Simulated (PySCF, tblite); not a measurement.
# C₆H₇O₃P: geometry, infrared bands and NMR shifts

Aim: predict the infrared bands and NMR shifts of C₆H₇O₃P (`COC(=O)c1pcoc1C`).

Programs: tblite 0.8.0 and PySCF 2.14.0, with density-fitted response routines of our own. Each step states its level of theory. These are calculated values for one molecule in the gas phase, unless marked as measured. Atoms are numbered from 0 throughout.

## 1. The molecule as given

17 atoms, charge 0, multiplicity 1; geometry from: force field or distance geometry start.

Bonds of the start (Å): C0–O1 1.43, O1–C2 1.40, C2–O3 1.25, C2–C4 1.47, C4–P5 1.87, P5–C6 1.92, C6–O7 1.25, O7–C8 1.27, C8–C9 1.52, C8–C4 1.36, C0–H10 1.11, C0–H11 1.11, C0–H12 1.11, C6–H13 1.07, C9–H14 1.09, C9–H15 1.10, C9–H16 1.10.

## 2. Geometry optimisation with GFN2-xTB

What the job is given:

```
{"job": {"kind": "relax", "xc": "GFN2-xTB", "basis": "xTB"}, "charge": 0, "multiplicity": 1}
C      3.350000     0.424600     0.015900
O      1.979400     0.811200     0.124600
C      0.930900    -0.098300    -0.041100
O      1.143400    -1.291800    -0.330500
C     -0.415600     0.464400     0.121200
P     -0.911700     2.223100     0.519900
C     -2.755000     1.676200     0.437800
O     -2.673700     0.456200     0.167900
C     -1.601800    -0.196200    -0.006100
C     -1.614600    -1.684200    -0.339400
H      3.514600    -0.017600    -0.988300
H      3.926000     1.350100     0.198900
H      3.604500    -0.310200     0.801400
H     -3.641600     2.261200     0.592800
H     -0.916700    -2.182900     0.337500
H     -2.633100    -2.086700    -0.235800
H     -1.292100    -1.787100    -1.386500
```

Command:

```bash
OMP_NUM_THREADS=1 python probes_run.py task.json out
```

This one command runs all jobs of the session in turn.

Standard output:

```text
step      E/eV     max force
  0    -845.62060    6.873
  1    -846.56532    3.003
  2    -846.71454    2.215
  3    -846.82632    1.530
  4    -846.94012    1.192
  5    -846.98696    0.788
  6    -847.02547    0.473
  7    -847.05057    0.397
  8    -847.07645    0.527
  9    -847.09735    0.368
 10    -847.11384    0.457
 11    -847.12678    0.533
 12    -847.13879    0.417
 13    -847.14784    0.233
 14    -847.15255    0.177
 15    -847.15491    0.134
 16    -847.15693    0.136
 17    -847.15901    0.117
 18    -847.16072    0.093
 19    -847.16184    0.095
 20    -847.16266    0.097
 21    -847.16352    0.080
 22    -847.16445    0.075
 23    -847.16542    0.074
 24    -847.16650    0.092
 25    -847.16789    0.116
 26    -847.16963    0.121
 27    -847.17150    0.144
 28    -847.17313    0.147
 29    -847.17442    0.127
 30    -847.17555    0.097
 31    -847.17657    0.072
 32    -847.17737    0.075
 33    -847.17799    0.059
 34    -847.17853    0.051
 35    -847.17903    0.053
 36    -847.17944    0.053
 37    -847.17971    0.044
 38    -847.17991    0.042
 39    -847.18012    0.050
 40    -847.18036    0.046
 41    -847.18062    0.053
 42    -847.18084    0.047
 43    -847.18105    0.036
 44    -847.18123    0.030
 45    -847.18138    0.028
 46    -847.18147    0.017
 47    -847.18152    0.014
 48    -847.18154    0.010
```

Hardware: 1 thread of Intel Xeon 6975P-C, shared host.

Relaxation path: (not every step is listed)

| step | energy from step 0 (eV) | largest force (eV/Å) |
| --- | --- | --- |
| 0 | 0.0000 | 6.8731 |
| 1 | -0.9447 | 3.0026 |
| 2 | -1.0939 | 2.2151 |
| 3 | -1.2057 | 1.5302 |
| 4 | -1.3195 | 1.1921 |
| 5 | -1.3664 | 0.7882 |
| 6 | -1.4049 | 0.4732 |
| 7 | -1.4300 | 0.3969 |
| 8 | -1.4559 | 0.5266 |
| 11 | -1.5062 | 0.5332 |
| 14 | -1.5320 | 0.1765 |
| 17 | -1.5384 | 0.1170 |
| 20 | -1.5421 | 0.0973 |
| 23 | -1.5448 | 0.0737 |
| 26 | -1.5490 | 0.1209 |
| 29 | -1.5538 | 0.1270 |
| 32 | -1.5568 | 0.0746 |
| 35 | -1.5584 | 0.0530 |
| 38 | -1.5593 | 0.0417 |
| 41 | -1.5600 | 0.0528 |
| 43 | -1.5605 | 0.0357 |
| 44 | -1.5606 | 0.0301 |
| 45 | -1.5608 | 0.0279 |
| 46 | -1.5609 | 0.0173 |
| 47 | -1.5609 | 0.0140 |
| 48 | -1.5609 | 0.0099 |

Close pairs (by a distance rule), those that changed most:

| bond | before (Å) | after (Å) | change (Å) |
| --- | --- | --- | --- |
| P5–C6 | 1.924 | 1.708 | -0.217 |
| C6–O7 | 1.252 | 1.345 | +0.093 |
| C4–P5 | 1.870 | 1.778 | -0.092 |
| O7–C8 | 1.267 | 1.330 | +0.063 |
| O1–C2 | 1.398 | 1.344 | -0.054 |
| C8–C9 | 1.525 | 1.485 | -0.040 |
| C2–O3 | 1.246 | 1.207 | -0.039 |
| C0–H11 | 1.105 | 1.087 | -0.019 |

The end geometry stands in the next job.

## 3. Harmonic vibrations with GFN2-xTB

What the job is given:

```
{"job": {"kind": "ir", "xc": "GFN2-xTB", "basis": "xTB"}, "charge": 0, "multiplicity": 1}
C      3.207208     0.542318     0.052733
O      1.837260     0.887157     0.153872
C      0.954068    -0.105090    -0.051469
O      1.265349    -1.242117    -0.312121
C     -0.400055     0.412161     0.093668
P     -0.728298     2.114961     0.485630
C     -2.382406     1.693336     0.440349
O     -2.662127     0.407831     0.161015
C     -1.560775    -0.311447    -0.033720
C     -1.716169    -1.752014    -0.358414
H      3.421414     0.121847    -0.932287
H      3.764724     1.462336     0.206165
H      3.469737    -0.196260     0.813429
H     -3.245462     2.313105     0.606705
H     -1.070252    -2.348395     0.281853
H     -2.753730    -2.049376    -0.231239
H     -1.407483    -1.938323    -1.386080
```

Standard output:

```text
mode    cm-1     km/mol
  1     -69.1      0.36
  2      -5.5      0.09
  3      55.4      5.18
  4     101.7      0.60
  5     110.7      0.36
  6     178.0      3.24
  7     246.2      7.33
  8     256.5      1.02
  9     290.2      5.56
 10     383.8      0.64
 11     434.8      3.15
 12     440.1     10.08
 13     578.0      3.06
 14     580.8      0.66
 15     685.3      2.40
 16     703.9     38.09
 17     717.5     11.64
 18     782.2     16.33
 19     919.9     16.00
 20     949.9     38.98
 21     986.2     18.85
 22    1025.2     11.96
 23    1046.1      7.92
 24    1105.2    144.41
 25    1125.5      4.46
 26    1129.5     73.66
 27    1156.1     36.61
 28    1238.9    192.77
 29    1264.5      3.05
 30    1309.7     94.50
 31    1388.1      5.56
 32    1392.6     22.78
 33    1436.3      9.95
 34    1442.7      7.73
 35    1455.8      2.24
 36    1465.0      3.47
 37    1529.5    189.98
 38    1749.9    417.63
 39    2972.7     16.69
 40    2985.6     19.63
 41    3013.9      4.27
 42    3039.8      1.73
 43    3048.0      8.69
 44    3052.5      8.44
 45    3125.5      1.79
```

Hardware: 1 thread of Intel Xeon 6975P-C, shared host.

Which atoms move in the most intense modes:

| cm⁻¹ | km/mol | atoms |
| --- | --- | --- |
| 704 | 38.1 | H13 57 %, C2 24 % |
| 950 | 39.0 | H13 24 %, O7 18 % |
| 1105 | 144.4 | O1 28 %, C0 15 %, H13 12 %, O7 11 % |
| 1130 | 73.7 | O7 22 %, O1 18 %, C6 16 %, H13 15 % |
| 1239 | 192.8 | C2 27 %, C4 24 %, C6 17 %, O7 11 % |
| 1310 | 94.5 | C8 56 %, O7 16 % |
| 1530 | 190.0 | C8 52 %, C4 42 % |
| 1750 | 417.6 | C2 64 %, O3 34 % |

## 4. NMR shieldings: PBE0/pcSseg-1

The job, as its differences from that of step 3:

```diff
@@ -1,2 +1,2 @@
-{"job": {"kind": "ir", "xc": "GFN2-xTB", "basis": "xTB"}, "charge": 0, "multiplicity": 1}
+{"job": {"kind": "nmr", "xc": "PBE0", "basis": "pcSseg-1"}, "charge": 0, "multiplicity": 1}
 C      3.207208     0.542318     0.052733
```

With the program's defaults for keys left out, this is: GIAO PBE0/pcSseg-1 NMR shielding, non-relativistic, gas phase.

Standard output:

```text
coarse grid: 15744 points
cycle   1  E = -798.9146048740  dE =  1.966e+00  |g| = 9.277e-01  |ddm| = 4.112e+00
cycle   2  E = -798.5914777686  dE =  3.231e-01  |g| = 1.607e+00  |ddm| = 2.070e+00
cycle   3  E = -799.0600355032  dE = -4.686e-01  |g| = 2.870e-01  |ddm| = 1.564e+00
cycle   4  E = -799.0745184343  dE = -1.448e-02  |g| = 9.868e-02  |ddm| = 2.806e-01
cycle   5  E = -799.0761206195  dE = -1.602e-03  |g| = 2.998e-02  |ddm| = 8.802e-02
cycle   6  E = -799.0763066099  dE = -1.860e-04  |g| = 1.280e-02  |ddm| = 4.524e-02
cycle   7  E = -799.0763466124  dE = -4.000e-05  |g| = 4.356e-03  |ddm| = 1.763e-02
cycle   8  E = -799.0763507653  dE = -4.153e-06  |g| = 9.404e-04  |ddm| = 4.169e-03
final grid: 150408 points
cycle   9  E = -799.1665911860  dE = -2.216e-05  |g| = 1.661e-02  |ddm| = 3.628e-02
cycle  10  E = -799.1665148838  dE =  7.630e-05  |g| = 2.621e-02  |ddm| = 3.052e-02
cycle  11  E = -799.1666421487  dE = -1.273e-04  |g| = 2.319e-03  |ddm| = 2.019e-02
cycle  12  E = -799.1666431603  dE = -1.012e-06  |g| = 5.872e-04  |ddm| = 2.043e-03
cycle  13  E = -799.1666432294  dE = -6.914e-08  |g| = 2.122e-04  |ddm| = 7.703e-04
cycle  14  E = -799.1666432396  dE = -1.015e-08  |g| = 4.753e-05  |ddm| = 2.081e-04
cycle  15  E = -799.1666432399  dE = -3.213e-10  |g| = 2.756e-05  |ddm| = 6.377e-05
converged SCF energy = -799.1666432399

GIAO shielding tensors (ppm)
atom      isotropic    diamagn.    paramagn.     s11        s22        s33       span
  0 C      133.668     241.649    -107.981    104.378    117.985    178.640     74.262
  1 O      146.378     402.500    -256.123    -22.214    212.513    248.833    271.047
  2 C       14.927     250.579    -235.652    -80.280     53.871     71.190    151.469
  3 O      -76.704     406.409    -483.112   -352.522   -207.581    329.992    682.514
  4 C       53.501     268.844    -215.344    -23.133     52.423    131.212    154.346
  5 P      168.507     968.286    -799.779    -74.160    124.676    455.004    529.164
  6 C       -0.422     263.130    -263.552   -147.004     44.540    101.200    248.204
  7 O      -31.789     400.459    -432.248   -218.161    -77.469    200.261    418.423
  8 C       13.190     261.400    -248.210    -77.707     18.130     99.147    176.853
  9 C      168.057     247.904     -79.848    152.857    165.196    186.117     33.260
 10 H       27.528      27.928      -0.400     23.685     25.330     33.567      9.882
 11 H       27.820      27.078       0.742     23.666     26.397     33.396      9.730
 12 H       27.654      27.901      -0.247     23.766     25.334     33.862     10.096
 13 H       23.107      30.648      -7.540     20.879     22.006     26.438      5.559
 14 H       28.363      30.474      -2.111     23.307     28.366     33.416     10.109
 15 H       29.084      27.553       1.531     23.624     28.340     35.287     11.663
 16 H       28.826      29.784      -0.958     24.488     27.285     34.706     10.218
```

Run time: 35 s. Hardware: 1 thread of Intel Xeon 6975P-C, shared host; peak memory 0.95 GiB.

The references, computed at this level on geometries of the same kind, shield at (ppm): 1H TMS 31.72, 13C TMS 186.9, 17O H2O 336.1, 31P H3PO4 318.4. Their shielding less the atom's gives the shift. The references are single molecules in the gas phase, so shifts against H2O, NH3 or PH3 are not on the usual liquid scales. Atoms listed in one row are averaged.

| atoms | environment | σ (ppm) | δ (ppm) | δ scaled to CDCl3 |
| --- | --- | --- | --- | --- |
| C6 | aromatic CH next to the ring oxygen | -0.4 | 187.3 | 180.9 |
| C8 | substituted aromatic carbon next to the ring oxygen | 13.2 | 173.7 | 167.7 |
| C2 | ester carbonyl carbon | 14.9 | 172.0 | 166.0 |
| C4 | substituted aromatic carbon | 53.5 | 133.4 | 128.3 |
| C0 | methyl carbon bonded to O | 133.7 | 53.3 | 50.1 |
| C9 | methyl carbon on an aromatic ring | 168.1 | 18.9 | 16.5 |
| H13 | hydrogen on an aromatic CH next to the ring oxygen | 23.11 | 8.61 | 8.22 |
| H10, H11, H12 | hydrogen on a methyl carbon bonded to O | 27.67 | 4.05 | 3.92 |
| H14, H15, H16 | hydrogen on a methyl carbon on an aromatic ring | 28.76 | 2.96 | 2.90 |
| O3 | ester carbonyl oxygen | -76.7 | 412.8 | – |
| O7 | aromatic ring oxygen | -31.8 | 367.9 | – |
| O1 | ester alkoxy oxygen | 146.4 | 189.7 | – |
| P5 | phosphorus bonded to 2 C, in a 5-membered ring | 168.5 | 149.9 | – |

The scaled column applies a straight-line fit of computed shieldings to shifts measured in CDCl3 (root-mean-square error 0.16 ppm for H, 1.9 ppm for C).

The run also stored atomic charges by several schemes (e):

| atoms | Mulliken | IAO | Hirshfeld | ESP fit |
| --- | --- | --- | --- | --- |
| C0 | -0.02 | -0.21 | -0.04 | -0.31 |
| O1 | -0.49 | -0.34 | -0.10 | -0.19 |
| C2 | 0.57 | 0.51 | 0.19 | 0.77 |
| O3 | -0.42 | -0.48 | -0.26 | -0.55 |
| C4 | -0.66 | -0.34 | -0.12 | -0.45 |
| P5 | 0.47 | 0.34 | 0.05 | -0.11 |
| C6 | -0.15 | -0.24 | -0.05 | -0.02 |
| O7 | -0.34 | -0.20 | -0.04 | -0.24 |
| C8 | 0.24 | 0.24 | 0.10 | 0.54 |
| C9 | -0.13 | -0.44 | -0.12 | -0.54 |

Mayer bond orders: C0–O1 0.87, O1–C2 1.08, C2–O3 1.93, C2–C4 1.01, C4–P5 1.12, P5–C6 1.56, C6–O7 1.05, O7–C8 1.08, C8–C9 1.09, C8–C4 1.45.

Ring of atoms C4, P5, C6, O7, C8: NICS(0) -10.8, NICS(1) -10.4, NICS(1)zz -23.1 ppm.

The fields below are evaluated on a grid from the run's orbitals.

Frontier orbitals at PBE0/pcSseg-1, with the share of their density that lies nearest to each atom:

| orbital | energy (eV) | lies on |
| --- | --- | --- |
| HOMO | -6.93 | C6 34 %; P5 25 %; C8 18 % |
| LUMO | -1.12 | P5 36 %; C6 16 %; C2 13 % |

ELF in a plane through or near 13 of the atoms.

Ten even steps from ' ' (0.00) to '@' (1.00):
```
                                                        
                                                        
                        --****==..                      
                      ++%%@@@@##--  ..##@@@@..          
                      ##@@@@@@##==..==@@@@@@##          
                      --@@%%==--==**++@@@@@@**          
      ..%%@@%%    ----  ====**++++++@@--++..            
      ##@@@@@@==--%%%%::  **%%##----##%%--..            
      **@@@@@@**##--====..++--==----##**@@##--          
        --++..%%######==++@@--++%%--%%##%%##--          
          --==--==::==::--%%++##==++==::::..            
          ::==++..  ==%%##--  ..**@@%%--..              
                  **%%::####  ..==::::@@@@@@##          
                ..**%%%%%%##  ::**--==@@@@@@%%          
                  ..--++++::  ..====--++@@%%::          
                                                        
                                                        
                                                        
                                                        
                                                        
```
The map spans 13.0 Å across and 10.7 Å up, centred on the molecule. Atoms in the plane (x, y in Å): C0 (-3.2, 0.2), O1 (-1.9, 0.7), C2 (-0.9, -0.2), O3 (-1.1, -1.4), C4 (0.3, 0.5), P5 (0.5, 2.2), C6 (2.2, 2.0), O7 (2.6, 0.7), C8 (1.6, -0.1), C9 (1.9, -1.6), H11 (-3.9, 1.0), H13 (3.0, 2.7), H15 (3.0, -1.7).

On the surface of density 0.002 e/bohr³ the electrostatic potential runs from -1.51 V near O3 to 1.09 V near H13.

## 5. Outcome

```
                                 quantity                                       value
strongest single infrared mode (GFN2-xTB)                       1750 cm⁻¹, 418 km/mol
             zero-point energy (GFN2-xTB)                               75.6 kcal/mol
   13C shifts against TMS (PBE0/pcSseg-1)  187.3, 173.7, 172.0, 133.4, 53.3, 18.9 ppm
    1H shifts against TMS (PBE0/pcSseg-1)                        8.61, 4.05, 2.96 ppm
   17O shifts against H2O (PBE0/pcSseg-1)                     412.8, 367.9, 189.7 ppm
 31P shifts against H3PO4 (PBE0/pcSseg-1)                                   149.9 ppm
    surface potential, least and greatest                          -1.51 V and 1.09 V
```

What this shows: The optimisation took 48 steps and gained 1.561 eV; among the bonded pairs, P5–C6 changed most, from 1.924 to 1.708 Å. The lowest mode is imaginary (69i cm⁻¹), so the xTB geometry is not a minimum. The strongest single mode, at 1750 cm⁻¹, moves mainly C2 and O3. Unscaled tight-binding wavenumbers are off by several per cent, some by more. Its intensities can rank the bands wrongly. At PBE0/pcSseg-1: The largest span, 683 ppm, is at O3, where the paramagnetic term is -483 ppm. NICS(1)zz of -23 ppm above the planar ring from C4 marks a diatropic (aromatic) ring current. By nearest atom (PBE0/pcSseg-1), the HOMO sits on C6 34 %; P5 25 % and the LUMO on P5 36 %; C6 16 %.
